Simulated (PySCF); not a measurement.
# HF/ANO-RCC-VDZP (sfX2C) run of BGeH3ClF (SMILES F[B](Cl)[GeH3])

What is the vertical singlet–triplet gap of BGeH3ClF at HF/ANO-RCC-VDZP (sfX2C)? Input form: a Python script.

The results are computed with PySCF 2.14.0.

**1. Starting point**

BGeH3ClF: 7 atoms, total charge 0, spin state singlet. As SMILES, `F[B](Cl)[GeH3]`. The coordinates come from a PBE0-D4/def2-TZVP relaxation.

Bond lengths: F1–B2 1.315 Å, B2–Cl3 1.753 Å, B2–Ge4 2.074 Å, Ge4–H5 1.536 Å, Ge4–H6 1.536 Å, Ge4–H7 1.536 Å. Angles: F1–B2–Cl3 117.1°, F1–B2–Ge4 122.0°, Cl3–B2–Ge4 120.8°, B2–Ge4–H5 111.7°, B2–Ge4–H6 109.3°, B2–Ge4–H7 109.3°, H5–Ge4–H6 109.2°, H5–Ge4–H7 109.2°, H6–Ge4–H7 108.1°.

**2. A single-point energy at HF/ANO-RCC-VDZP (sfX2C)**

calc.py

```python
from pyscf import gto

mol = gto.M(
    atom='''
F      2.757677    -3.112568     0.702978
B      0.523265    -2.033534     0.824110
Cl    -1.887081    -3.718225     2.348741
Ge    -0.160060     1.508946    -0.708080
H      2.217216     2.619916    -1.946985
H     -1.068829     3.300029     1.388571
H     -2.266538     1.306746    -2.695694
''',
    max_memory=1860,
    basis='ano-rcc-vdzp',
    verbose=3,
    unit='bohr',
    charge=0,
    spin=0,
)

calc0 = mol.RHF()
calc0 = calc0.sfx2c1e()
calc0.conv_tol = 1e-10
calc0.kernel()
if not calc0.converged:
    calc0 = calc0.newton().run(calc0.mo_coeff, calc0.mo_occ)

e_tot = calc0.e_tot
print(f'total energy: {e_tot:.8f} hartree')
```

Run with:

```bash
$ OMP_NUM_THREADS=1 python calc.py
```

Output:

```text
converged SCF energy = -2684.11869986556
total energy: -2684.11869987 hartree
```

Run time: 21 s. Hardware: 1 thread of Arm Neoverse V1, shared host; peak memory 0.25 GiB.

**3. The triplet at the same level**

calc.py: that of step 2 with these lines changed.

```diff
@@ -1,2 +1,2 @@
-from pyscf import gto
+from pyscf import gto, scf
 
@@ -13,10 +13,9 @@
     max_memory=1860,
+    unit='bohr',
+    spin=2,
     basis='ano-rcc-vdzp',
-    verbose=3,
-    unit='bohr',
-    charge=0,
-    spin=0,
+    verbose=4,
 )
 
-calc0 = mol.RHF()
+calc0 = scf.UHF(mol)
 calc0 = calc0.sfx2c1e()
@@ -27,3 +26,3 @@
 
-e_tot = calc0.e_tot
-print(f'total energy: {e_tot:.8f} hartree')
+energy = calc0.e_tot
+print('E = %.10f Eh' % energy)
```

Run with:

```bash
$ OMP_NUM_THREADS=1 python calc.py
```

Output:

```text
PySCF version 2.14.0

[INPUT] num. atoms = 7
[INPUT] num. electrons = 66
[INPUT] charge = 0
[INPUT] spin (= nelec alpha-beta = 2S) = 2
[INPUT] symmetry False subgroup None
[INPUT] Mole.unit = bohr
[INPUT] Symbol           X                Y                Z      unit          X                Y                Z       unit  Magmom
[INPUT]  1 F      1.459299823478  -1.647100053039   0.371999937378 AA    2.757677000000  -3.112568000000   0.702978000000 Bohr   0.0
[INPUT]  2 B      0.276899913272  -1.076099850431   0.436100231291 AA    0.523265000000  -2.033534000000   0.824110000000 Bohr   0.0
[INPUT]  3 Cl    -0.998600260360  -1.967599935073   1.242900211553 AA   -1.887081000000  -3.718225000000   2.348741000000 Bohr   0.0
[INPUT]  4 Ge    -0.084700104380   0.798499835709  -0.374699799508 AA   -0.160060000000   1.508946000000  -0.708080000000 Bohr   0.0
[INPUT]  5 H      1.173300178887   1.386399841725  -1.030300092003 AA    2.217216000000   2.619916000000  -1.946985000000 Bohr   0.0
[INPUT]  6 H     -0.565599949170   1.746300142175   0.734800128944 AA   -1.068829000000   3.300029000000   1.388571000000 Bohr   0.0
[INPUT]  7 H     -1.199400257284   0.691500203661  -1.426499832414 AA   -2.266538000000   1.306746000000  -2.695694000000 Bohr   0.0

[... 31 lines left out ...]
WARN: HOMO 0.0356071364632937 >= LUMO -0.305113328305397
[... 66 lines left out ...]
converged SCF energy = -2683.93941893827  <S^2> = 2.0130318  2S+1 = 3.0086753
E = -2683.9394189383 Eh
```

It took 22 s on 1 thread of Arm Neoverse V1, shared host; peak memory 0.24 GiB.

**4. Results**

At HF/ANO-RCC-VDZP (sfX2C):

```
                                        quantity           value
                           singlet: total energy  -2684.11870 Eh
                          singlet: dipole moment          0.83 D
                            singlet: HOMO energy       -11.67 eV
                            singlet: LUMO energy         2.12 eV
                          singlet: HOMO–LUMO gap        13.80 eV
                           triplet: total energy  -2683.93942 Eh
                          triplet: dipole moment          4.05 D
     triplet: HOMO energy (highest over α and β)        -6.90 eV
      triplet: LUMO energy (lowest over α and β)        -2.68 eV
                                   triplet: ⟨S²⟩           2.013
vertical energy of the triplet above the singlet        4.878 eV
```

What this shows: At this shape the triplet lies 4.88 eV (471 kJ/mol) above the singlet. Mulliken charges (singlet) run from -0.31 on F1 to +0.87 on Ge4; they depend strongly on the basis.
